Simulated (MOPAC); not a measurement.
# PM3 run of B2H3SClO (SMILES BSB(O)Cl)

Aim: the adiabatic ionisation energy of B2H3SClO at PM3, from 2 runs. 

The results are computed with MOPAC 23.2.5.

6 further runs of the same task are left out: 1 that didn't finish, 5 set aside as unsound or not needed.

### Step 1. The structure to begin with

B2H3SClO has 8 atoms, charge 0, and is taken as a singlet. As SMILES, `BSB(O)Cl`. All atoms were displaced at random from a relaxed shape. The run starts from this shape.

Bond lengths: B1–S2 1.773 Å, S2–B3 1.836 Å, B3–O4 1.335 Å, B3–Cl5 1.746 Å, B1–H6 1.175 Å, B1–H7 1.204 Å, O4–H8 0.962 Å. Angles: B1–S2–B3 107.3°, S2–B3–O4 118.0°, S2–B3–Cl5 124.1°, O4–B3–Cl5 117.9°, S2–B1–H6 122.2°, S2–B1–H7 115.0°, B3–O4–H8 115.0°, H6–B1–H7 122.8°.

### Step 2. A structure relaxation at PM3

Input file job.mop:

```
GNORM=0.02 BONDS DISP CYCLES=300 GRADIENTS EF PM3 AUX(PRECISION=9) THREADS=1
B2ClH3OS charge 0

B     -0.685810 +1     0.060661 +1     1.652225 +1
S     -1.022742 +1     0.067530 +1    -0.088502 +1
B      0.590710 +1    -0.045824 +1    -0.956897 +1
O      0.585720 +1    -0.052253 +1    -2.292306 +1
Cl     2.133904 +1    -0.146474 +1    -0.146498 +1
H      0.406929 +1    -0.017911 +1     2.077651 +1
H     -1.659504 +1     0.111614 +1     2.358803 +1
H     -0.286545 +1    -0.007340 +1    -2.695902 +1
```

Started as:

```
mopac job.mop
```

job.out:

```text
MOPAC v23.2.5
PM3 CALCULATION RESULTS

 *  PM3        - The PM3 Hamiltonian to be used
 *  EF         - USE EF ROUTINE FOR MINIMUM SEARCH
 *  THREADS=1  - MULTI-THREADING NOT USED
 *  CYCLES=    - DO A MAXIMUM OF 300 STEPS
 *  GNORM      - EXIT WHEN GRADIENT NORM DROPS BELOW 0.020
 *  AUX        - OUTPUT AUXILIARY INFORMATION
 *  GRADIENTS  - ALL GRADIENTS TO BE PRINTED
 *  DISP       - PRINT DISPERSION AND HYDROGEN BOND ENERGIES
 *  BONDS      - FINAL BOND-ORDER MATRIX TO BE PRINTED
GNORM=0.02 BONDS DISP CYCLES=300 GRADIENTS EF PM3 AUX(PRECISION=9) THREADS=1
 B2ClH3OS charge 0

   ATOM   CHEMICAL          X               Y               Z
  NUMBER   SYMBOL      (ANGSTROMS)     (ANGSTROMS)     (ANGSTROMS)

     1       B         -0.68581000  *   0.06066100  *   1.65222500  *
     2       S         -1.02274200  *   0.06753000  *  -0.08850200  *
     3       B          0.59071000  *  -0.04582400  *  -0.95689700  *
     4       O          0.58572000  *  -0.05225300  *  -2.29230600  *
     5      Cl          2.13390400  *  -0.14647400  *  -0.14649800  *
     6       H          0.40692900  *  -0.01791100  *   2.07765100  *
     7       H         -1.65950400  *   0.11161400  *   2.35880300  *
     8       H         -0.28654500  *  -0.00734000  *  -2.69590200  *

          CARTESIAN COORDINATES

    NO.       ATOM           X           Y           Z

     1         B         -0.6858      0.0607      1.6522
     2         S         -1.0227      0.0675     -0.0885
     3         B          0.5907     -0.0458     -0.9569
     4         O          0.5857     -0.0523     -2.2923
     5        Cl          2.1339     -0.1465     -0.1465
     6         H          0.4069     -0.0179      2.0777
     7         H         -1.6595      0.1116      2.3588
     8         H         -0.2865     -0.0073     -2.6959

           Empirical Formula: H3 O B2 S Cl  =     8 atoms

      MOLECULAR POINT GROUP   :   Cs

      RHF CALCULATION, NO. OF DOUBLY OCCUPIED LEVELS = 14

          Geometry optimization using EF

          DIAGONAL MATRIX USED AS START HESSIAN

 CYCLE:     1 TIME:   0.004 TIME LEFT:  2.00D  GRAD.:    95.343 HEAT: -104.9733
 CYCLE:     2 TIME:   0.004 TIME LEFT:  2.00D  GRAD.:    84.906 HEAT: -107.6075
 CYCLE:     3 TIME:   0.004 TIME LEFT:  2.00D  GRAD.:    60.060 HEAT: -110.1909
 CYCLE:     4 TIME:   0.000 TIME LEFT:  2.00D  GRAD.:    26.904 HEAT: -111.4276
 CYCLE:     5 TIME:   0.004 TIME LEFT:  2.00D  GRAD.:    28.270 HEAT: -111.7982
 CYCLE:     6 TIME:   0.000 TIME LEFT:  2.00D  GRAD.:    13.743 HEAT: -112.2940
 CYCLE:     7 TIME:   0.004 TIME LEFT:  2.00D  GRAD.:    12.598 HEAT: -112.4046
 CYCLE:     8 TIME:   0.000 TIME LEFT:  2.00D  GRAD.:     9.203 HEAT: -112.5292
 CYCLE:     9 TIME:   0.004 TIME LEFT:  2.00D  GRAD.:     5.645 HEAT: -112.5806
 CYCLE:    10 TIME:   0.000 TIME LEFT:  2.00D  GRAD.:     3.844 HEAT: -112.6119
 CYCLE:    11 TIME:   0.004 TIME LEFT:  2.00D  GRAD.:     2.489 HEAT: -112.6362
 CYCLE:    12 TIME:   0.000 TIME LEFT:  2.00D  GRAD.:     2.063 HEAT: -112.6475
 CYCLE:    13 TIME:   0.000 TIME LEFT:  2.00D  GRAD.:     1.313 HEAT: -112.6570
 CYCLE:    14 TIME:   0.004 TIME LEFT:  2.00D  GRAD.:     0.555 HEAT: -112.6599
 CYCLE:    15 TIME:   0.000 TIME LEFT:  2.00D  GRAD.:     0.254 HEAT: -112.6604
 CYCLE:    16 TIME:   0.004 TIME LEFT:  2.00D  GRAD.:     0.199 HEAT: -112.6605
 CYCLE:    17 TIME:   0.000 TIME LEFT:  2.00D  GRAD.:     0.156 HEAT: -112.6605
 CYCLE:    18 TIME:   0.004 TIME LEFT:  2.00D  GRAD.:     0.127 HEAT: -112.6606
 CYCLE:    19 TIME:   0.000 TIME LEFT:  2.00D  GRAD.:     0.111 HEAT: -112.6606
 CYCLE:    20 TIME:   0.004 TIME LEFT:  2.00D  GRAD.:     0.103 HEAT: -112.6606
 CYCLE:    21 TIME:   0.000 TIME LEFT:  2.00D  GRAD.:     0.103 HEAT: -112.6607
 CYCLE:    22 TIME:   0.004 TIME LEFT:  2.00D  GRAD.:     0.094 HEAT: -112.6607
 CYCLE:    23 TIME:   0.000 TIME LEFT:  2.00D  GRAD.:     0.061 HEAT: -112.6607
 CYCLE:    24 TIME:   0.004 TIME LEFT:  2.00D  GRAD.:     0.033 HEAT: -112.6608
 CYCLE:    25 TIME:   0.000 TIME LEFT:  2.00D  GRAD.:     0.029 HEAT: -112.6608
 CYCLE:    26 TIME:   0.000 TIME LEFT:  2.00D  GRAD.:     0.036 HEAT: -112.6608
 CYCLE:    27 TIME:   0.004 TIME LEFT:  2.00D  GRAD.:     0.033 HEAT: -112.6608
 CYCLE:    28 TIME:   0.000 TIME LEFT:  2.00D  GRAD.:     0.040 HEAT: -112.6608
 CYCLE:    29 TIME:   0.004 TIME LEFT:  2.00D  GRAD.:     0.021 HEAT: -112.6608
 CYCLE:    30 TIME:   0.000 TIME LEFT:  2.00D  GRAD.:     0.014 HEAT: -112.6608

     GRADIENT =  0.01358 IS LESS THAN CUTOFF =  0.02000

 -------------------------------------------------------------------------------
 GNORM=0.02 BONDS DISP CYCLES=300 GRADIENTS EF PM3 AUX(PRECISION=9) THREADS=1
 B2ClH3OS charge 0

     GEOMETRY OPTIMISED USING EIGENVECTOR FOLLOWING (EF).
     SCF FIELD WAS ACHIEVED

                              PM3 CALCULATION

          FINAL HEAT OF FORMATION =       -112.66080 KCAL/MOL =    -471.37280 KJ/MOL

          TOTAL ENERGY            =     -23923.19798 KCAL/MOL = ELECTRONIC ENERGY + CORE-CORE REPULSION
          ENERGY OF ATOMS         =      23810.53718 KCAL/MOL
                              SUM =       -112.66080 KCAL/MOL
          DISPERSION ENERGY       =          0.00000 KCAL/MOL
                              SUM =       -112.66080 KCAL/MOL = FINAL HEAT OF FORMATION

          TOTAL ENERGY            =      -1037.40805 EV
          ELECTRONIC ENERGY       =      -2801.41384 EV
          CORE-CORE REPULSION     =       1764.00579 EV
          COSMO AREA              =        126.72 SQUARE ANGSTROMS
          COSMO VOLUME            =        116.22 CUBIC ANGSTROMS

          GRADIENT NORM           =          0.01358          =       0.00480 PER ATOM
          IONIZATION POTENTIAL    =         10.048154 EV
          HOMO LUMO ENERGIES (EV) =        -10.048 -0.266
          NO. OF FILLED LEVELS    =         14
          MOLECULAR WEIGHT        =        108.1561         POINT GROUP:  Cs

          MOLECULAR DIMENSIONS (Angstroms)

            Atom       Atom       Distance
            H     8    H     7     5.27780
           Cl     5    S     2     2.97540
            S     2    H     6     0.00469

          SCF CALCULATIONS        =         34

          WALL-CLOCK TIME         =      0.062 SECONDS
          COMPUTATION TIME        =      0.037 SECONDS

       FINAL  POINT  AND  DERIVATIVES

   PARAMETER     ATOM    TYPE            VALUE        GRADIENT
      1          1  B    CARTESIAN X    -0.697097      0.001046  KCAL/ANGSTROM
      2          1  B    CARTESIAN Y     0.054586     -0.002962  KCAL/ANGSTROM
      3          1  B    CARTESIAN Z     1.588351      0.000599  KCAL/ANGSTROM
      4          2  S    CARTESIAN X    -1.019406      0.000993  KCAL/ANGSTROM
      5          2  S    CARTESIAN Y     0.068954      0.001408  KCAL/ANGSTROM
      6          2  S    CARTESIAN Z    -0.019211     -0.001539  KCAL/ANGSTROM
      7          3  B    CARTESIAN X     0.558295      0.002451  KCAL/ANGSTROM
      8          3  B    CARTESIAN Y    -0.044015      0.003461  KCAL/ANGSTROM
      9          3  B    CARTESIAN Z    -0.917485      0.000232  KCAL/ANGSTROM
     10          4  O    CARTESIAN X     0.635633     -0.002607  KCAL/ANGSTROM
     11          4  O    CARTESIAN Y    -0.058653      0.007014  KCAL/ANGSTROM
     12          4  O    CARTESIAN Z    -2.284608     -0.001213  KCAL/ANGSTROM
     13          5 Cl    CARTESIAN X     2.109637      0.001265  KCAL/ANGSTROM
     14          5 Cl    CARTESIAN Y    -0.143631     -0.002370  KCAL/ANGSTROM
     15          5 Cl    CARTESIAN Z    -0.202538     -0.000718  KCAL/ANGSTROM
     16          6  H    CARTESIAN X     0.280108     -0.002107  KCAL/ANGSTROM
     17          6  H    CARTESIAN Y    -0.009882     -0.001178  KCAL/ANGSTROM
     18          6  H    CARTESIAN Z     2.171935      0.000417  KCAL/ANGSTROM
     19          7  H    CARTESIAN X    -1.571946     -0.001475  KCAL/ANGSTROM
     20          7  H    CARTESIAN Y     0.118387      0.002766  KCAL/ANGSTROM
     21          7  H    CARTESIAN Z     2.324218      0.000449  KCAL/ANGSTROM
     22          8  H    CARTESIAN X    -0.177920      0.000434  KCAL/ANGSTROM
     23          8  H    CARTESIAN Y    -0.007570     -0.008139  KCAL/ANGSTROM
     24          8  H    CARTESIAN Z    -2.764590      0.001774  KCAL/ANGSTROM

   ATOM   CHEMICAL          X               Y               Z
  NUMBER   SYMBOL      (ANGSTROMS)     (ANGSTROMS)     (ANGSTROMS)

     1       B         -0.69709669  *   0.05458606  *   1.58835053  *
     2       S         -1.01940561  *   0.06895432  *  -0.01921104  *
     3       B          0.55829527  *  -0.04401471  *  -0.91748513  *
     4       O          0.63563298  *  -0.05865292  *  -2.28460765  *
     5      Cl          2.10963709  *  -0.14363072  *  -0.20253791  *
     6       H          0.28010809  *  -0.00988220  *   2.17193537  *
     7       H         -1.57194612  *   0.11838713  *   2.32421825  *
     8       H         -0.17791968  *  -0.00756958  *  -2.76459045  *

                             CARTESIAN COORDINATES

   1    B       -0.697096689     0.054586060     1.588350529
   2    S       -1.019405608     0.068954316    -0.019211043
   3    B        0.558295265    -0.044014711    -0.917485129
   4    O        0.635632982    -0.058652922    -2.284607654
   5   Cl        2.109637086    -0.143630723    -0.202537906
   6    H        0.280108091    -0.009882198     2.171935371
   7    H       -1.571946117     0.118387127     2.324218252
   8    H       -0.177919676    -0.007569578    -2.764590446

           Empirical Formula: H3 O B2 S Cl  =     8 atoms

      MOLECULAR POINT GROUP   :   Cs

                  EIGENVALUES
 -55.74194 -38.94770 -29.66594 -22.10528 -20.05049 -17.40232 -15.59744 -15.56543
 -13.75214 -12.78236 -11.76809 -10.97842 -10.75109 -10.04815  -0.26593  -0.11729
   0.87127   1.39118   1.77344   3.36758   4.17568   4.70689   5.26003

              NET ATOMIC CHARGES AND DIPOLE CONTRIBUTIONS

  ATOM NO.   TYPE          CHARGE      No. of ELECS.   s-Pop       p-Pop
    1          B          -0.451236        3.4512     0.97089     2.48034
    2          S           0.362504        5.6375     1.80187     3.83562
    3          B          -0.287782        3.2878     1.06979     2.21800
    4          O          -0.160403        6.1604     1.70343     4.45698
    5         Cl           0.152753        6.8472     1.95763     4.88961
    6          H           0.081894        0.9181     0.91811
    7          H           0.086918        0.9131     0.91308
    8          H           0.215351        0.7846     0.78465
 DIPOLE           X         Y         Z       TOTAL
 POINT-CHG.    -0.708     0.040    -1.631     1.779
 HYBRID         0.500    -0.037     0.006     0.502
 SUM           -0.207     0.003    -1.626     1.639

          ATOMIC ORBITAL ELECTRON POPULATIONS

     Atom    s        px        py        pz
    1  B   0.97089   1.10099   0.39859   0.98076
    2  S   1.80187   1.20461   1.51588   1.11512
    3  B   1.06979   0.86388   0.58361   0.77050
    4  O   1.70343   1.43316   1.69582   1.32800
    5 Cl   1.95763   1.29112   1.80608   1.79241
    6  H   0.91811
    7  H   0.91308
    8  H   0.78465

          BONDING CONTRIBUTION OF EACH M.O.

  0.2569  1.1625  1.3839  1.7649  1.8090  1.4284  1.2596  1.3267  1.7578  1.4557
  1.1793  0.6959  0.6144  0.8425 -1.3364 -2.1481 -1.7169 -2.0033 -1.9421 -1.9121
 -2.0102 -1.9240 -1.9445

            (VALENCIES)   BOND ORDERS

     1  B     (3.612)     2  S 1.612     6  H 0.976     7  H 0.960     3  B 0.028     4  O 0.025     5 Cl 0.010

     2  S     (2.754)     1  B 1.612     3  B 1.005     5 Cl 0.067     4  O 0.058

     3  B     (3.713)     4  O 1.374     5 Cl 1.269     2  S 1.005     1  B 0.028     7  H 0.024

     4  O     (2.454)     3  B 1.374     8  H 0.912     5 Cl 0.084     2  S 0.058     1  B 0.025

     5 Cl     (1.465)     3  B 1.269     4  O 0.084     2  S 0.067     8  H 0.033     1  B 0.010

     6  H     (0.993)     1  B 0.976

     7  H     (0.992)     1  B 0.960     3  B 0.024

     8  H     (0.954)     4  O 0.912     5 Cl 0.033

 *                    *
 * JOB ENDED NORMALLY *
 *                    *

 TOTAL JOB TIME:             0.07 SECONDS

 == MOPAC DONE ==
```

It took 0.1 s on 1 thread of Intel Xeon Platinum 8375C at 2.90GHz (Ice Lake), shared host.

Steps, from the record of the run:

```csv
step,energy from the first frame kept (eV),largest force (eV/Å)
0,0.0000,2.2338
2,-0.2263,1.2693
4,-0.2960,0.6795
6,-0.3223,0.2801
8,-0.3299,0.1540
10,-0.3323,0.0521
12,-0.3332,0.0345
14,-0.3333,0.0067
16,-0.3334,0.0036
18,-0.3334,0.0027
20,-0.3334,0.0035
22,-0.3334,0.0015
24,-0.3334,0.0008
26,-0.3334,0.0010
28,-0.3334,0.0006
29,-0.3334,0.0004
```

After the run. Bond lengths: B1–S2 1.640 Å, S2–B3 1.819 Å, B3–O4 1.369 Å, B3–Cl5 1.711 Å, B1–H6 1.140 Å, B1–H7 1.145 Å, O4–H8 0.946 Å. Angles: B1–S2–B3 108.2°, S2–B3–O4 122.9°, S2–B3–Cl5 125.7°, O4–B3–Cl5 111.4°, S2–B1–H6 132.1°, S2–B1–H7 118.6°, B3–O4–H8 117.2°, H6–B1–H7 109.2°.

### Step 3. The doublet cation: a geometry optimisation at PM3

Input file mol.mop:

```
PM3 GNORM=0.05 CYCLES=300 UHF DOUBLET CHARGE=1 DISP THREADS=1 AUX(PRECISION=6)
B2ClH3OS

B     -0.697097 +1     0.054586 +1     1.588351 +1
S     -1.019406 +1     0.068954 +1    -0.019211 +1
B      0.558295 +1    -0.044015 +1    -0.917485 +1
O      0.635633 +1    -0.058653 +1    -2.284608 +1
Cl     2.109637 +1    -0.143631 +1    -0.202538 +1
H      0.280108 +1    -0.009882 +1     2.171935 +1
H     -1.571946 +1     0.118387 +1     2.324218 +1
H     -0.177920 +1    -0.007570 +1    -2.764590 +1
```

Started as:

```
mopac mol.mop
```

mol.out, shortened:

```text
MOPAC v23.2.5
PM3 CALCULATION RESULTS
[...]
 *  GNORM      - EXIT WHEN GRADIENT NORM DROPS BELOW 0.050
[...]
           Empirical Formula: H3 O B2 S Cl  =     8 atoms
      MOLECULAR POINT GROUP   :   Cs
[...]
 CYCLE:     1 TIME:   0.008 TIME LEFT:  2.00D  GRAD.:   114.512 HEAT:  110.2513
[...]
 CYCLE:    36 TIME:   0.004 TIME LEFT:  2.00D  GRAD.:     0.029 HEAT:  90.09684
[...]
     SCF FIELD WAS ACHIEVED
[...]
                              SUM =         90.09684 KCAL/MOL = FINAL HEAT OF FORMATION
          TOTAL ENERGY            =      -1028.61565 EV
          ELECTRONIC ENERGY       =      -2785.50247 EV
          CORE-CORE REPULSION     =       1756.88682 EV
          COSMO AREA              =        126.91 SQUARE ANGSTROMS
          COSMO VOLUME            =        113.58 CUBIC ANGSTROMS
          GRADIENT NORM           =          0.02876          =       0.01017 PER ATOM
          IONIZATION POTENTIAL    =         14.465554 EV
          ALPHA SOMO LUMO (EV)    =        -14.466 -5.755
          BETA  SOMO LUMO (EV)    =        -15.199 -7.014
          NO. OF ALPHA ELECTRONS  =         14
          NO. OF BETA  ELECTRONS  =         13
          MOLECULAR WEIGHT        =        108.1561         POINT GROUP:  Cs
[...]
              NET ATOMIC CHARGES AND DIPOLE CONTRIBUTIONS
  ATOM NO.   TYPE          CHARGE      No. of ELECS.   s-Pop       p-Pop
    1          B          -0.876784        3.8768     0.89313     2.98366
    2          S           1.056829        4.9432     1.54059     3.40258
    3          B          -0.423132        3.4231     1.05536     2.36777
    4          O          -0.077123        6.0771     1.68087     4.39625
    5         Cl           0.538249        6.4618     1.95715     4.50460
    6          H           0.278848        0.7212     0.72115
    7          H           0.258481        0.7415     0.74152
    8          H           0.244633        0.7554     0.75537
 DIPOLE           X         Y         Z       TOTAL
 POINT-CHG.    -1.542     0.077     0.669     1.683
 HYBRID        -1.349     0.121     0.411     1.415
 SUM           -2.891     0.198     1.080     3.092
[...]
                    (S**2)  =    0.804832
[...]
 * JOB ENDED NORMALLY *
[...]
```

Wall time 0.16 s (1 thread of Intel Xeon Platinum 8375C at 2.90GHz (Ice Lake), shared host).

The path in brief:

```csv
step,energy from the first frame kept (eV),largest force (eV/Å)
0,0.0000,3.1110
2,-0.3251,3.1833
4,-0.5593,1.3484
6,-0.6238,0.9227
8,-0.6751,0.3560
10,-0.7111,0.3610
12,-0.7506,0.5434
14,-0.8082,0.4317
16,-0.8296,0.2492
18,-0.8529,0.5530
20,-0.8728,0.1246
22,-0.8736,0.0344
24,-0.8739,0.0195
26,-0.8739,0.0117
28,-0.8740,0.0065
30,-0.8740,0.0041
32,-0.8740,0.0066
34,-0.8740,0.0031
35,-0.8740,0.0006
```

After the run. Bond lengths: B1–S2 1.420 Å, S2–B3 1.849 Å, B3–O4 1.349 Å, B3–Cl5 1.641 Å, B1–H6 1.173 Å, B1–H7 1.184 Å, O4–H8 0.944 Å. Angles: B1–S2–B3 142.4°, S2–B3–O4 121.5°, S2–B3–Cl5 121.2°, O4–B3–Cl5 117.3°, S2–B1–H6 146.4°, S2–B1–H7 125.9°, B3–O4–H8 123.7°, H6–B1–H7 87.7°.

### Step 4. Outcome

Level: PM3.

| quantity | value |
| --- | --- |
| run 1, PM3: total energy at the end | -38.12404 Eh |
| run 1, PM3: dipole moment | 1.64 D |
| run 1, PM3: HOMO energy | -10.05 eV |
| run 1, PM3: LUMO energy | -0.27 eV |
| run 1, PM3: HOMO–LUMO gap | 9.78 eV |
| run 1, PM3: heat of formation | -112.7 kcal/mol |
| doublet cation: total energy at the end | -37.80093 Eh |
| doublet cation: HOMO energy (over α and β) | -14.47 eV |
| doublet cation: LUMO energy (over α and β) | -7.01 eV |
| doublet cation: heat of formation | 90.1 kcal/mol |
| doublet cation: ⟨S²⟩ | 0.805 |
| adiabatic ionisation energy (to the doublet cation, no zero-point term) | 8.792 eV |

In words: The adiabatic ionisation energy (to the doublet cation, no zero-point term) is 8.79 eV (848 kJ/mol). The optimisation (run 1, PM3) took 29 steps and changed the energy by -0.333 eV. The optimisation (doublet cation) took 35 steps and changed the energy by -0.874 eV.
